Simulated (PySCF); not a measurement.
# C2H8BNS (SMILES CCB(N)S): levels of theory compared

We compute a comparison of 6 runs (B3LYP/cc-pVDZ, CAM-B3LYP/cc-pVDZ, M06-2X/cc-pVDZ, M06-L/cc-pVDZ, PBE0/cc-pVDZ, r2SCAN/cc-pVDZ) of C2H8BNS. 

Program for the calculation: PySCF 2.14.0.

1 further run of the same task is left out (set aside as unsound or not needed).

### Step 1. The system as given

C2H8BNS: 13 atoms, total charge 0, spin state singlet. As SMILES, `CCB(N)S`. The N4–H11 distance was set to 1.809 Å, away from the relaxed value. At this shape a bond of the SMILES string is far longer than usual.

Bond lengths: C1–C2 1.524 Å, C2–B3 1.577 Å, B3–N4 1.396 Å, B3–S5 1.831 Å, C1–H6 1.092 Å, C1–H7 1.094 Å, C1–H8 1.094 Å, C2–H9 1.097 Å, C2–H10 1.097 Å, N4–H12 1.005 Å, S5–H13 1.341 Å. Some angles: C1–C2–B3 115.9°, C2–B3–N4 121.8°, C2–B3–S5 121.0°, N4–B3–S5 117.1°, C1–C2–H9 109.8°, C1–C2–H10 109.8°, B3–C2–H9 108.1°, B3–C2–H10 108.0°, C2–C1–H6 111.8°, C2–C1–H7 111.5°.

### Step 2. The energy at B3LYP/cc-pVDZ (run 1)

input.py reads:

```python
from pyscf import gto, dft

system = gto.M(
    atom='''
C       -0.913458      -0.362438      -0.318402
C        0.049142       0.506562      -1.118102
B        1.381542       0.916862      -0.380302
N        1.658842       0.502862       0.924198
S        2.635342       1.962962      -1.208802
H       -1.811058      -0.606738      -0.891002
H       -0.450658      -1.310238      -0.027502
H       -1.242758       0.140662       0.595498
H       -0.458458       1.424462      -1.439402
H        0.320442      -0.001738      -2.051702
H        0.509900      -0.532500       1.862900
H        2.494742       0.742562       1.427798
H        1.974442       2.103762      -2.366702
''',
    charge=0,
    spin=0,
    verbose=3,
    max_memory=1860,
    basis='cc-pvdz',
)

mf = dft.RKS(system, xc='b3lyp')
mf.conv_tol = 1e-10
mf.grids.level = 5
mf.kernel()
if not mf.converged:
    mf = mf.newton().run(mf.mo_coeff, mf.mo_occ)

e_final = mf.e_tot
print('Final energy', e_final)
```

The run is started by

```bash
$ OMP_NUM_THREADS=1 python input.py
```

Output:

```text
converged SCF energy = -558.794251160232
Final energy -558.794251160232
```

Run time: 81 s. Hardware: 1 thread of Intel Xeon at 2.50GHz (Skylake/Cascade Lake), shared host; peak memory 0.62 GiB.

### Step 3. The energy at CAM-B3LYP/cc-pVDZ (run 2)

calc.py reads:

```python
from pyscf import gto, dft

system = gto.Mole()
system.atom = '''
C     -1.726185    -0.684909    -0.601693
C      0.092865     0.957263    -2.112907
B      2.610736     1.732618    -0.718667
N      3.134757     0.950271     1.746481
S      4.980075     3.709461    -2.284305
H     -3.422404    -1.146569    -1.683750
H     -0.851620    -2.475991    -0.051971
H     -2.348472     0.265813     1.125328
H     -0.866360     2.691843    -2.720076
H      0.605548    -0.003284    -3.877155
H      0.963571    -1.006279     3.520371
H      4.714379     1.403239     2.698147
H      3.731155     3.975534    -4.472419
'''
system.charge = 0
system.verbose = 4
system.max_memory = 1860
system.basis = 'cc-pvdz'
system.unit = 'bohr'
system.spin = 0
system.build()

ks = dft.RKS(system)
ks.xc = 'cam-b3lyp'
ks.conv_tol = 1e-10
ks.grids.level = 5
ks.kernel()
if not ks.converged:
    ks = ks.newton().run(ks.mo_coeff, ks.mo_occ)

energy = ks.e_tot
print(f'total energy: {energy:.8f} hartree')
```

The run is started by

```bash
$ OMP_NUM_THREADS=1 python calc.py
```

Output:

```text
PySCF version 2.14.0

[... 83 lines left out ...]
converged SCF energy = -558.678291141082
total energy: -558.67829114 hartree
```

Run time: 2.4 min. Hardware: 1 thread of Intel Xeon at 2.50GHz (Skylake/Cascade Lake), shared host; peak memory 0.63 GiB.

Runs 3 to 5 aren't shown in full; the table further down has their settings and results.

### Step 4. A single-point energy at r2SCAN/cc-pVDZ (run 6)

mol.xyz reads:

```xyz
13
C2H8BNS
C     -0.913458    -0.362438    -0.318402
C      0.049142     0.506562    -1.118102
B      1.381542     0.916862    -0.380302
N      1.658842     0.502862     0.924198
S      2.635342     1.962962    -1.208802
H     -1.811058    -0.606738    -0.891002
H     -0.450658    -1.310238    -0.027502
H     -1.242758     0.140662     0.595498
H     -0.458458     1.424462    -1.439402
H      0.320442    -0.001738    -2.051702
H      0.509900    -0.532500     1.862900
H      2.494742     0.742562     1.427798
H      1.974442     2.103762    -2.366702
```

job.py reads:

```python
from pyscf import gto, dft

mol = gto.M(
    atom='mol.xyz',
    max_memory=1860,
    spin=0,
    verbose=4,
    basis='cc-pvdz',
)

ks = dft.RKS(mol, xc='r2scan')
ks.conv_tol = 1e-10
ks.grids.level = 5
ks.kernel()
if not ks.converged:
    ks = ks.newton().run(ks.mo_coeff, ks.mo_occ)

e_tot = ks.e_tot
print('Final energy', e_tot)
```

The run is started by

```bash
$ OMP_NUM_THREADS=1 python job.py
```

Output:

```text
PySCF version 2.14.0

[... 88 lines left out ...]
converged SCF energy = -558.650094985312
Final energy -558.6500949853115
```

Wall time 2.5 min (1 thread of Intel Xeon at 2.50GHz (Skylake/Cascade Lake), shared host); peak memory 0.69 GiB.

### Step 5. Overview of the runs

| run | level | energy (Eh) | dipole moment (D) | HOMO energy (eV) | LUMO energy (eV) | wall time |
| --- | --- | --- | --- | --- | --- | --- |
| 1 | B3LYP/cc-pVDZ | -558.794251 | 1.73 | -6.50 | -3.23 | 81 s |
| 2 | CAM-B3LYP/cc-pVDZ | -558.678291 | 1.93 | -8.05 | -1.84 | 2.4 min |
| 3 | M06-2X/cc-pVDZ | -558.667429 | 2.04 | -7.91 | -2.05 | 2.1 min |
| 4 | M06-L/cc-pVDZ | -558.756673 | 1.80 | -5.84 | -3.75 | 2.3 min |
| 5 | PBE0/cc-pVDZ | -558.433471 | 1.92 | -6.76 | -3.00 | 79 s |
| 6 | r2SCAN/cc-pVDZ | -558.650095 | 1.81 | -5.81 | -3.83 | 2.5 min |

### Step 6. Results

```
            quantity          value
 run 6: total energy  -558.65009 Eh
run 6: dipole moment         1.81 D
  run 6: HOMO energy       -5.81 eV
  run 6: LUMO energy       -3.83 eV
run 6: HOMO–LUMO gap        1.98 eV
```

The dipole moment (its size) runs from 1.73 D (B3LYP/cc-pVDZ) to 2.04 D (M06-2X/cc-pVDZ). The HOMO–LUMO gap runs from 1.98 eV (r2SCAN/cc-pVDZ) to 6.21 eV (CAM-B3LYP/cc-pVDZ). Totals of different functionals can't be ranked against each other. All runs together took 12 min, the longest 2.5 min.
